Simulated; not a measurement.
# SiGe2: a trial structure relaxed, part 2 of 3

Where does this trial cell of SiGe2 go when cell and atoms are let free?

DFT PBE, scalar-relativistic, plane waves, PAW. Earlier steps stand in the parts before.

**4. Relaxation on the finer mesh**

The end of the coarse run is made exact in the group found at a tolerance of 0.06 Å and reduced to its primitive cell.

File input.yaml:

```yaml
crystal:
  lattice:
    - [2.9895010317, 0.0, 0.0]
    - [-1.4947505159, 2.5889838381, 0.0]
    - [0.0, 0.0, 13.9469499238]
  atoms:
    - { symbol: Si, position: [0.6666666667, 0.3333333333, 0.3375323113] }
    - { symbol: Si, position: [0.6666666667, 0.3333333333, 0.6624676887] }
    - { symbol: Ge, position: [0.3333333333, 0.6666666667, 0.8210094864] }
    - { symbol: Ge, position: [0.3333333333, 0.6666666667, 0.1789905136] }
    - { symbol: Ge, position: [0.3333333333, 0.6666666667, 0.5] }
    - { symbol: Ge, position: [0.6666666667, 0.3333333333, 0.0] }
basis:
  ecutwfc: 420
kpoints:
  mp_grid: { grid: [12, 12, 4] }
hamiltonian:
  xc: pbe
scf:
  occupations: { method: gaussian, width: 0.1 }
output:
  forces: true
  stress: true
  eigenvalues: true
  write_density: true
  write_potential: true
  elf: true
  volumetric_format: npy
relax:
  adjacent_minimum: "off"
  f_tol: 0.01
  max_steps: 80
  cell: { stress_tol: 0.05 }
```

The run is started by

```bash
$ dft run input.yaml --threads 1 --pin off --max-ram 2560MiB --backend cpu --events-out ev --progress --plain --runs-dir out
```

Standard output:

```text
Warning: RAYON_NUM_THREADS=1 ignored (pool sized by the plan → 1); use --threads N
Engine: dft, x86_64-unknown-linux-gnu
Pseudopotentials: kind: paw
Pseudopotential: Si, paw, valence charge 4, recommended cutoff 420 eV (normal), Si.paw
Pseudopotential: Ge, paw, valence charge 14, recommended cutoff 420 eV (normal), Ge.paw
Functional definition: PBE
  parameter kappa = 0.804
  parameter beta = 0.06672455060314922
  exchange = pbe_x(kappa = kappa, mu = beta*pi^2/3)
  correlation = pbe_c(beta = beta)
Crystal: 6 atoms, lattice volume = 107.946 Å³
Basis set: ecut = 420 eV, 2027 PW (Γ), exchange–correlation on 40×40×192 points (8 copies of the dense FFT grid, shifted against one another)
Bands: 39, of which v1, the nominal top of the filled ones, is band 32 counted from 1 (31 counted from 0)
Symmetry: 12 space group operations
Space group: P-6m2 (ITA 187), of the structure as read, at distance tolerance 4.8e-5 Å
k-points: 57 of 576 (time reversal used)
Non-local potential: Si, projectors of the file, l = 0: 2, l = 1: 2, l = 2: 2
Non-local potential: Ge, projectors of the file, l = 0: 2, l = 1: 2, l = 2: 3, l = 3: 1
PAW form: soft (Blöchl's): semilocal exchange-correlation on the pseudo side does not see the compensation charge
PAW one-centre angular grid: Si, 110 points (default); XC on 64 Gauss nodes
PAW one-centre angular grid: Ge, 590 points (default); XC on 64 Gauss nodes
Initial density: superposition of atomic densities (neutral atoms: chi_scale 0, normalization atom), corrected by the library's trained network
Initial wavefunctions: pseudopotential atomic-orbital guess
Functional: x = pbe(κ = 0.804, μ = 0.2195149727645171), c = pbe(β = 0.06672455060314922)
SCF iter   1: F=—  HF=-18448.894651 eV  |F-HF|=—  |Δ(HF+E_count)|=         —  Δρ=2.33e-3  dr2=7.39e-2  ethr=1.77e-3  ⟨swp⟩=5.9  Hψ=8638  notcnv=0
preconditioner: auto → Kerker (q_TF=auto, 2.501 Å⁻¹)  [metal: Δε(μ)=0.008 eV  Ē_g=20.053 eV  σ=0.100 eV  W_gap=0.05  n_scr=28 (ndim 8)  ℏωp=28.6 eV  f_vac=0.000  D(μ)=2.30/eV (n_scr^D=8)]
SCF iter   2: F=—  HF=-18448.891902 eV  |F-HF|=—  |Δ(HF+E_count)|=   2.75e-3  Δρ=1.47e-3  dr2=3.54e-2  ethr=1.15e-4  ⟨swp⟩=1.0  Hψ=2679  notcnv=0
SCF iter   3: F=—  HF=-18448.890662 eV  |F-HF|=—  |Δ(HF+E_count)|=   1.24e-3  Δρ=4.53e-4  dr2=2.04e-4  ethr=5.54e-5  ⟨swp⟩=1.7  Hψ=2206  notcnv=0
SCF iter   4: F=—  HF=-18448.890495 eV  |F-HF|=—  |Δ(HF+E_count)|=   1.67e-4  Δρ=1.84e-4  dr2=4.73e-5  ethr=3.19e-7  ⟨swp⟩=2.0  Hψ=3932  notcnv=0
SCF iter   5: F=—  HF=-18448.890599 eV  |F-HF|=—  |Δ(HF+E_count)|=   1.04e-4  Δρ=5.90e-5  dr2=3.39e-5  ethr=7.39e-8  ⟨swp⟩=1.9  Hψ=2455  notcnv=0
SCF iter   6: F=—  HF=-18448.890598 eV  |F-HF|=—  |Δ(HF+E_count)|=   1.30e-6  Δρ=2.19e-5  dr2=1.42e-6  ethr=5.30e-8  ⟨swp⟩=1.5  Hψ=2175  notcnv=0
SCF iter   7: F=—  HF=-18448.890597 eV  |F-HF|=—  |Δ(HF+E_count)|=   2.35e-7  Δρ=1.07e-5  dr2=7.52e-7  ethr=2.22e-9  ⟨swp⟩=2.0  Hψ=3734  notcnv=0
SCF iter   8: F=-18448.890597 eV  HF=-18448.890597 eV  |F-HF|=4.52e-8  |Δ(HF+E_count)|=   9.60e-8  Δρ=2.85e-6  dr2=4.94e-8  ethr=1.56e-10  ⟨swp⟩=8.8  Hψ=14655  notcnv=0
SCF 1 converged in 8 iterations: F = -18448.890597 eV  dr2 = 4.94e-8
relax step   1: F+E_penalty+E_count = -18448.89059722 eV  Δ(F+E_penalty+E_count) = +0.000e0 eV  max|allowed force component| = 3.685e-2 eV/Å  Δτ_max = 0.0000 Å  P = -0.339 GPa  Ω = 107.946 Å³  (8 SCF iters, dr2 threshold 1.00e-7 eV, accepted)
Crystal: 6 atoms, lattice volume = 106.422 Å³
Basis set: ecut = 420 eV, 2039 PW (Γ), exchange–correlation on 40×40×192 points (8 copies of the dense FFT grid, shifted against one another)
Initial density: handed on by an earlier stage of this run
Initial wavefunctions: those handed on with the density
iter 1 solved again at ethr=1.29e-5 eV; its pass at ethr=3.10e-3 eV (dr2=8.28e-3 eV) is discarded
SCF iter   1: F=—  HF=-18448.899933 eV  |F-HF|=—  |Δ(HF+E_count)|=         —  Δρ=1.60e-3  dr2=8.59e-3  ethr=1.29e-5  ⟨swp⟩=1.2  Hψ=10751  notcnv=0
preconditioner: auto → Kerker (q_TF=auto, 2.507 Å⁻¹)  [metal: Δε(μ)=0.062 eV  Ē_g=20.168 eV  σ=0.100 eV  W_gap=0.31  n_scr=28 (ndim 8)  ℏωp=28.8 eV  f_vac=0.000  D(μ)=2.07/eV (n_scr^D=8)]
SCF iter   2: F=—  HF=-18448.899219 eV  |F-HF|=—  |Δ(HF+E_count)|=   7.15e-4  Δρ=1.06e-3  dr2=3.49e-3  ethr=1.29e-5  ⟨swp⟩=1.0  Hψ=2223  notcnv=0
SCF iter   3: F=—  HF=-18448.898674 eV  |F-HF|=—  |Δ(HF+E_count)|=   5.45e-4  Δρ=1.44e-4  dr2=2.32e-5  ethr=5.46e-6  ⟨swp⟩=1.6  Hψ=2368  notcnv=0
SCF iter   4: F=—  HF=-18448.898778 eV  |F-HF|=—  |Δ(HF+E_count)|=   1.04e-4  Δρ=7.02e-5  dr2=5.05e-6  ethr=3.63e-8  ⟨swp⟩=2.0  Hψ=4037  notcnv=0
SCF iter   5: F=—  HF=-18448.898778 eV  |F-HF|=—  |Δ(HF+E_count)|=   5.81e-7  Δρ=2.17e-5  dr2=7.27e-7  ethr=7.89e-9  ⟨swp⟩=2.0  Hψ=3922  notcnv=0
SCF iter   6: F=-18448.898778 eV  HF=-18448.898778 eV  |F-HF|=6.24e-8  |Δ(HF+E_count)|=   3.49e-8  Δρ=5.58e-6  dr2=9.57e-8  ethr=9.37e-10  ⟨swp⟩=8.7  Hψ=13409  notcnv=0
the search or the solves at the SCF's close seem to have found levels that the self-consistency loop had missed (the run counts 1). By its estimate they hold under 1e-12 electrons; where the run keeps them, the occupations were computed again with them
SCF 2 converged in 6 iterations: F = -18448.898778 eV  dr2 = 9.57e-8
relax step   2: F+E_penalty+E_count = -18448.89877754 eV  Δ(F+E_penalty+E_count) = -8.180e-3 eV  max|allowed force component| = 4.860e-2 eV/Å  Δτ_max = 0.0166 Å  P = +0.602 GPa  Ω = 106.422 Å³  energy of the carried Pulay correction = +2.994e-4 eV  (6 SCF iters, dr2 threshold 6.00e-7 eV, accepted)
Crystal: 6 atoms, lattice volume = 107.351 Å³
iter 1 solved again at ethr=2.14e-6 eV; its pass at ethr=3.10e-3 eV (dr2=1.37e-3 eV) is discarded
SCF iter   1: F=—  HF=-18448.906164 eV  |F-HF|=—  |Δ(HF+E_count)|=         —  Δρ=7.24e-4  dr2=1.33e-3  ethr=2.14e-6  ⟨swp⟩=1.4  Hψ=10469  notcnv=0
preconditioner: auto → Kerker (q_TF=auto, 2.503 Å⁻¹)  [metal: Δε(μ)=0.046 eV  Ē_g=20.123 eV  σ=0.100 eV  W_gap=0.25  n_scr=28 (ndim 8)  ℏωp=28.7 eV  f_vac=0.000  D(μ)=2.15/eV (n_scr^D=8)]
SCF iter   2: F=—  HF=-18448.906043 eV  |F-HF|=—  |Δ(HF+E_count)|=   1.22e-4  Δρ=4.73e-4  dr2=5.40e-4  ethr=2.07e-6  ⟨swp⟩=1.0  Hψ=2223  notcnv=0
SCF iter   3: F=—  HF=-18448.906049 eV  |F-HF|=—  |Δ(HF+E_count)|=   6.92e-6  Δρ=6.43e-5  dr2=5.18e-6  ethr=8.44e-7  ⟨swp⟩=1.7  Hψ=2427  notcnv=0
SCF iter   4: F=—  HF=-18448.906048 eV  |F-HF|=—  |Δ(HF+E_count)|=   1.63e-6  Δρ=3.15e-5  dr2=8.81e-7  ethr=9.37e-10  ⟨swp⟩=10.6  Hψ=18000  notcnv=0
SCF iter   5: F=-18448.906048 eV  HF=-18448.906048 eV  |F-HF|=4.81e-8  |Δ(HF+E_count)|=   5.24e-8  Δρ=9.48e-6  dr2=1.31e-7  ethr=9.37e-10  ⟨swp⟩=8.6  Hψ=13388  notcnv=0
the search or the solves at the SCF's close seem to have found levels that the self-consistency loop had missed (the run counts 1). By its estimate they hold under 1e-12 electrons; where the run keeps them, the occupations were computed again with them
SCF 3 converged in 5 iterations: F = -18448.906048 eV  dr2 = 1.31e-7
relax step   3: F+E_penalty+E_count = -18448.90604773 eV  Δ(F+E_penalty+E_count) = -7.270e-3 eV  max|allowed force component| = 3.768e-3 eV/Å  Δτ_max = 0.0101 Å  P = -0.003 GPa  Ω = 107.351 Å³  energy of the carried Pulay correction = +1.165e-4 eV  (5 SCF iters, dr2 threshold 6.00e-7 eV, accepted)
Crystal: 6 atoms, lattice volume = 107.489 Å³
iter 1 solved again at ethr=6.48e-7 eV; its pass at ethr=3.10e-3 eV (dr2=4.15e-4 eV) is discarded
SCF iter   1: F=—  HF=-18448.906117 eV  |F-HF|=—  |Δ(HF+E_count)|=         —  Δρ=2.62e-4  dr2=4.14e-4  ethr=6.48e-7  ⟨swp⟩=2.2  Hψ=10266  notcnv=0
preconditioner: auto → Kerker (q_TF=auto, 2.502 Å⁻¹)  [metal: Δε(μ)=0.013 eV  Ē_g=20.120 eV  σ=0.100 eV  W_gap=0.07  n_scr=28 (ndim 8)  ℏωp=28.7 eV  f_vac=0.000  D(μ)=2.13/eV (n_scr^D=8)]
SCF iter   2: F=—  HF=-18448.906103 eV  |F-HF|=—  |Δ(HF+E_count)|=   1.43e-5  Δρ=1.62e-4  dr2=1.69e-4  ethr=6.47e-7  ⟨swp⟩=1.0  Hψ=2223  notcnv=0
SCF iter   3: F=—  HF=-18448.906092 eV  |F-HF|=—  |Δ(HF+E_count)|=   1.06e-5  Δρ=2.78e-5  dr2=2.37e-6  ethr=2.64e-7  ⟨swp⟩=1.4  Hψ=2261  notcnv=0
SCF iter   4: F=—  HF=-18448.906178 eV  |F-HF|=—  |Δ(HF+E_count)|=   8.52e-5  Δρ=1.40e-5  dr2=3.29e-7  ethr=3.70e-9  ⟨swp⟩=2.1  Hψ=3793  notcnv=0
SCF iter   5: F=-18448.906178 eV  HF=-18448.906178 eV  |F-HF|=8.08e-9  |Δ(HF+E_count)|=   2.11e-8  Δρ=4.04e-6  dr2=2.17e-8  ethr=1.88e-10  ⟨swp⟩=8.2  Hψ=12755  notcnv=0
SCF 4 converged in 5 iterations: F = -18448.906178 eV  dr2 = 2.17e-8
relax step   4: F+E_penalty+E_count = -18448.90617759 eV  Δ(F+E_penalty+E_count) = -1.299e-4 eV  max|allowed force component| = 3.639e-3 eV/Å  Δτ_max = 0.0067 Å  P = -0.073 GPa  Ω = 107.489 Å³  energy of the carried Pulay correction = +8.931e-5 eV  (5 SCF iters, dr2 threshold 1.21e-7 eV, accepted)
Crystal: 6 atoms, lattice volume = 107.376 Å³
iter 1 solved again at ethr=2.50e-8 eV; its pass at ethr=3.10e-3 eV (dr2=1.60e-5 eV) is discarded
SCF iter   1: F=—  HF=-18448.906159 eV  |F-HF|=—  |Δ(HF+E_count)|=         —  Δρ=8.50e-5  dr2=1.64e-5  ethr=2.50e-8  ⟨swp⟩=2.2  Hψ=10235  notcnv=0
preconditioner: auto → Kerker (q_TF=auto, 2.503 Å⁻¹)  [metal: Δε(μ)=0.022 eV  Ē_g=20.122 eV  σ=0.100 eV  W_gap=0.12  n_scr=28 (ndim 8)  ℏωp=28.7 eV  f_vac=0.000  D(μ)=2.13/eV (n_scr^D=8)]
SCF iter   2: F=—  HF=-18448.906250 eV  |F-HF|=—  |Δ(HF+E_count)|=   9.09e-5  Δρ=5.17e-5  dr2=6.99e-6  ethr=2.50e-8  ⟨swp⟩=1.0  Hψ=2225  notcnv=0
SCF iter   3: F=—  HF=-18448.906249 eV  |F-HF|=—  |Δ(HF+E_count)|=   6.55e-7  Δρ=7.38e-6  dr2=9.08e-8  ethr=1.09e-8  ⟨swp⟩=1.4  Hψ=2273  notcnv=0
SCF iter   4: F=-18448.906249 eV  HF=-18448.906249 eV  |F-HF|=1.51e-8  |Δ(HF+E_count)|=   3.69e-8  Δρ=3.96e-6  dr2=2.41e-8  ethr=6.60e-11  ⟨swp⟩=7.6  Hψ=12586  notcnv=0
SCF 5 converged in 4 iterations: F = -18448.906249 eV  dr2 = 2.41e-8
relax step   5: F+E_penalty+E_count = -18448.90624895 eV  Δ(F+E_penalty+E_count) = -7.136e-5 eV  max|allowed force component| = 2.068e-3 eV/Å  Δτ_max = 0.0024 Å  P = -0.007 GPa  Ω = 107.376 Å³  energy of the carried Pulay correction = +1.115e-4 eV  (4 SCF iters, dr2 threshold 4.23e-8 eV, accepted)
Initial wavefunctions: pseudopotential atomic-orbital guess (no wavefunctions were taken with the density)
iter 1 solved again at ethr=3.13e-7 eV; its pass at ethr=3.10e-3 eV (dr2=2.01e-4 eV) is discarded
SCF iter   1: F=—  HF=-18448.905228 eV  |F-HF|=—  |Δ(HF+E_count)|=         —  Δρ=4.38e-4  dr2=4.27e-6  ethr=3.13e-7  ⟨swp⟩=2.6  Hψ=13249  notcnv=0
preconditioner: auto → Kerker (q_TF=auto, 2.503 Å⁻¹)  [metal: Δε(μ)=0.022 eV  Ē_g=20.123 eV  σ=0.100 eV  W_gap=0.12  n_scr=28 (ndim 8)  ℏωp=28.7 eV  f_vac=0.000  D(μ)=2.13/eV (n_scr^D=8)]
SCF iter   2: F=—  HF=-18448.905949 eV  |F-HF|=—  |Δ(HF+E_count)|=   7.21e-4  Δρ=2.22e-4  dr2=1.11e-6  ethr=6.68e-9  ⟨swp⟩=1.4  Hψ=2277  notcnv=0
SCF iter   3: F=—  HF=-18448.906154 eV  |F-HF|=—  |Δ(HF+E_count)|=   2.05e-4  Δρ=4.10e-6  dr2=6.12e-9  ethr=1.74e-9  ⟨swp⟩=1.0  Hψ=2223  notcnv=0
SCF iter   4: F=—  HF=-18448.906154 eV  |F-HF|=—  |Δ(HF+E_count)|=   2.09e-8  Δρ=7.55e-7  dr2=1.26e-9  ethr=9.57e-12  ⟨swp⟩=2.0  Hψ=4044  notcnv=0
SCF iter   5: F=—  HF=-18448.906154 eV  |F-HF|=—  |Δ(HF+E_count)|=  8.73e-11  Δρ=3.36e-7  dr2=4.61e-10  ethr=1.96e-12  ⟨swp⟩=1.1  Hψ=2304  notcnv=0
SCF iter   6: F=-18448.906154 eV  HF=-18448.906154 eV  |F-HF|=3.27e-11  |Δ(HF+E_count)|=  2.55e-11  Δρ=9.18e-8  dr2=3.41e-11  ethr=1.00e-12  ⟨swp⟩=4.2  Hψ=9769  notcnv=0
SCF 6 converged in 6 iterations: F = -18448.906154 eV  dr2 = 3.41e-11
relax step   6: F+E_penalty+E_count = -18448.90615423 eV  Δ(F+E_penalty+E_count) = +9.472e-5 eV  max|allowed force component| = 2.095e-3 eV/Å  Δτ_max = 0.0000 Å  P = -0.007 GPa  Ω = 107.376 Å³  stress off target by 9.24e-3 GPa  SCF on the basis re-selected at this cell (its energy is not comparable with the rows above)  (6 SCF iters)
basis re-selected at this cell: Δ(F+E_penalty+E_count) = +9.472e-5 eV, ΔP = +0.000 GPa vs the last step (what re-selecting the basis moved, of the pressure what is left beyond the Pulay correction that the steps carried, after the strain that the cell walked since its last selection, with what the two solves' SCF thresholds leave and, on support functions, any second-order correction that the steps lacked; it is no measure of the basis error at this ecutwfc). This SCF's stress stands 9.24e-3 GPa from its target on what of the cell is left free (relax.cell.stress_tol is 5.00e-2 GPa) and its largest allowed force component is 2.09e-3 eV/Å (relax.f_tol is 1.00e-2 eV/Å): within both
SCF converged after 6 iterations
Free energy (F): -18448.906154 eV
Harris-Foulkes:  -18448.906154 eV  (|F-HF|=3.27e-11)
Internal energy: -18448.895487 eV  (E = F + TS)
E sigma→0 (E₀):  -18448.900821 eV
Entropy (-TS):   -0.010667 eV (-1.778 meV/atom)
Fermi energy:    10.553509 eV
--- Per-component energies (eV) ---
  E_band       = -438.309022
  E_kinetic    = 518.500510
  E_local      = -10403.000768  (includes V_loc(G=0)·N_el)
  E_nonlocal   = 1711.800057
  E_hartree    = 4657.139579
  E_xc         = -413.103742
  E_vxc        = -351.898924  (∫ρ·V_xc dr)
  E_paw        = -9088.674204  (= ΣΔE_a)
  E_vpaw       = -1227.990116  (= ΣTr[D̂ρ^β])
  E_aug_tail   = 0.001408  (compensation charges beyond the density's cutoff)
  E_ewald      = -5431.558327
  E_smearing   = -0.010667  (= −TS)
  E_closure    = -0.000000  (closes the sum)
  Σ components = -18448.906154   (vs F -18448.906154, Δ=0.00e0)
--- Forces (eV/Å), atoms counted from 1 ---
  atom   1  Si    -0.00000000    -0.00000000     0.00209495
  atom   2  Si    -0.00000000    -0.00000000    -0.00209495
  atom   3  Ge     0.00000000    -0.00000000     0.00101458
  atom   4  Ge     0.00000000     0.00000000    -0.00101458
  atom   5  Ge     0.00000000     0.00000000     0.00000000
  atom   6  Ge    -0.00000000    -0.00000000     0.00000000
  max |Σ_I F_I| component: 8.33e-17 eV/Å
--- Stress (GPa, compression-positive) ---
       -0.009241      -0.000000       0.000000
       -0.000000      -0.009241       0.000000
        0.000000       0.000000      -0.002004
  P = ⅓ Tr σ = -0.0068 GPa (-0.068 kbar)
--- Band table (eV; the first three rows and the last of 57) ---
  k-point 0: bands = ["-14.1846", "-14.1846", "-14.1815", "-14.1737", "-14.1555", "-14.1555", "-14.1252", "-14.1252", "-14.1203", "-14.1199", "-14.1177", "-14.1177", "-14.1171", "-14.1171", "-14.1009", "-14.1009", "-14.0530", "-14.0530", "-14.0494", "-14.0494", "-2.7224", "-2.0351", "-1.9280", "-0.0595", "0.6399", "3.3581", "4.9647", "9.2122", "9.4725", "15.2149", "15.8585", "16.9657", "16.9657", "17.4010", "17.4010", "18.1058", "18.1058", "18.7771", "18.7771"]
  k-point 1: bands = ["-14.1846", "-14.1846", "-14.1815", "-14.1737", "-14.1555", "-14.1555", "-14.1252", "-14.1252", "-14.1203", "-14.1199", "-14.1177", "-14.1177", "-14.1171", "-14.1171", "-14.1009", "-14.1009", "-14.0530", "-14.0530", "-14.0494", "-14.0494", "-2.6813", "-2.2924", "-1.5929", "-0.4477", "1.1079", "2.8674", "5.5611", "7.9672", "10.8029", "13.8945", "16.9775", "16.9775", "17.1533", "17.3617", "17.3617", "18.2001", "18.2001", "18.6496", "18.6496"]
  k-point 2: bands = ["-14.1846", "-14.1846", "-14.1815", "-14.1737", "-14.1555", "-14.1555", "-14.1252", "-14.1252", "-14.1203", "-14.1199", "-14.1177", "-14.1177", "-14.1171", "-14.1171", "-14.1009", "-14.1009", "-14.0530", "-14.0530", "-14.0494", "-14.0494", "-2.6021", "-2.4596", "-1.2858", "-0.8200", "1.6447", "2.2879", "6.5157", "6.8546", "12.2473", "12.4041", "16.9911", "16.9911", "17.3242", "17.3242", "18.3140", "18.3640", "18.3640", "18.4772", "18.4772"]
  k-point 56: bands = ["-14.1553", "-14.1548", "-14.1529", "-14.1484", "-14.1433", "-14.1410", "-14.1348", "-14.1177", "-14.1170", "-14.1122", "-14.0922", "-14.0897", "-14.0836", "-14.0761", "-14.0747", "-14.0737", "-14.0720", "-14.0601", "-14.0518", "-14.0465", "3.7804", "4.0565", "4.3731", "4.5810", "4.6394", "5.4098", "6.3672", "6.6761", "6.7944", "6.8398", "7.9960", "8.0848", "8.8674", "8.8681", "8.9719", "9.6155", "10.4119", "10.8193", "12.8494"]
--- Relaxed structure (5 steps of the walk, 5 accepted, 1 SCFs on fresh bases) ---
  F+E_penalty+E_count = -18448.90615423 eV   max|allowed force component| = 2.095e-3 eV/Å   (the final SCF, on the basis selected at the relaxed cell)
  cell:  # Å, volume = 107.3760 Å³
    - [2.9623002066885813, 2.8604863486892922e-11, 0.0]
    - [-1.481150103369063, 2.5654272326139025, 0.0]
    - [0.0, 0.0, 14.129225534283513]
  atoms:
    - { symbol: Si, position: [0.6666666666666665, 0.33333333333333326, 0.3372407284945149] }
    - { symbol: Si, position: [0.6666666666666665, 0.33333333333333326, 0.662759271505485] }
    - { symbol: Ge, position: [0.3333333333333333, 0.6666666666666666, 0.8209160649978503] }
    - { symbol: Ge, position: [0.3333333333333333, 0.6666666666666666, 0.1790839350021498] }
    - { symbol: Ge, position: [0.3333333333333333, 0.6666666666666666, 0.5] }
    - { symbol: Ge, position: [0.6666666666666665, 0.33333333333333326, 2.073002204131337e-20] }
```

Run time: 4.8 min. Hardware: 1 thread of AMD EPYC, shared host; peak memory 0.52 GiB.

The steps of the relaxation:

| step | energy from step 1 (eV/cell) | largest force component (eV/Å) | pressure (GPa) | volume (Å³) |
| --- | --- | --- | --- | --- |
| 1 | 0.0000 | 0.0368 | -0.34 | 107.95 |
| 2 | -0.0082 | 0.0486 | 0.60 | 106.42 |
| 3 | -0.0155 | 0.0038 | 0.00 | 107.35 |
| 4 | -0.0156 | 0.0036 | -0.07 | 107.49 |
| 5 | -0.0157 | 0.0021 | -0.01 | 107.38 |
| 6 | -0.0156 | 0.0021 | -0.01 | 107.38 |

Step 1 is the start. Step 6 repeats the geometry before it on a plane-wave basis chosen anew for that cell, so its energy need not be comparable with the rows above.

|  | before | after | change |
| --- | --- | --- | --- |
| a (Å) | 2.990 | 2.962 | -0.9 % |
| b (Å) | 2.990 | 2.962 | -0.9 % |
| c (Å) | 13.947 | 14.129 | +1.3 % |
| volume (Å³/atom) | 17.99 | 17.90 | -0.5 % |
| shortest distance (Å) | 2.805 | 2.814 | +0.3 % |
| space group (0.01 Å) | P-6m2 | P-6m2 | same |

The run keeps the 12 symmetry operations of the start, so it could not have lowered the symmetry.

Density in a lattice plane of the grid's cell (edges 2.96 and 14.13 Å, at 0.333 of the third edge), which holds Si and Ge.

Ten even steps from '0' (0.08 e/Å³) to '9' (56.27 e/Å³):
```
000000
000000
000000
000000
000000
000000
000000
000000
000000
000000
000000
000000
000000
000000
000000
000000
000000
000000
000000
000191
```
Columns run along the first of these edges and rows up along the second, over one cell in 6 and 20 even steps from the bottom left corner. Atoms in the plane (fractional): Si at (0.67, 0.34), Si at (0.67, 0.66), Ge at (0.67, 0.00).

ELF in the same plane.

Ten even steps from ' ' (0.06) to '@' (0.74):
```
++::++++==++
--------==--
++++++==::==
++++++==::==
======**##**
%%==%%%%##%%
@@++@@##%%##
++--++@@@@@@
++++++------
++++++==::==
++++++------
++--++@@@@@@
@@++@@##%%##
%%==%%%%##%%
======**##**
++++++==::==
++++++==::==
--------==--
++::++++==++
++==++..  ..
```
Columns run along the first of these edges and rows up along the second, over one cell in 6 and 20 even steps from the bottom left corner. Atoms in the plane (fractional): Si at (0.67, 0.34), Si at (0.67, 0.66), Ge at (0.67, 0.00).

Both are smooth fields of the valence electrons: close to the nuclei they are not physical.

The highest ELF values outside the cores: 0.76 in the shell around Si, 0.9 Å from Si; 0.45 beside Ge, off the lines to its neighbours, 1.1 Å from Ge.

(Part 2 of 3 ends here.)
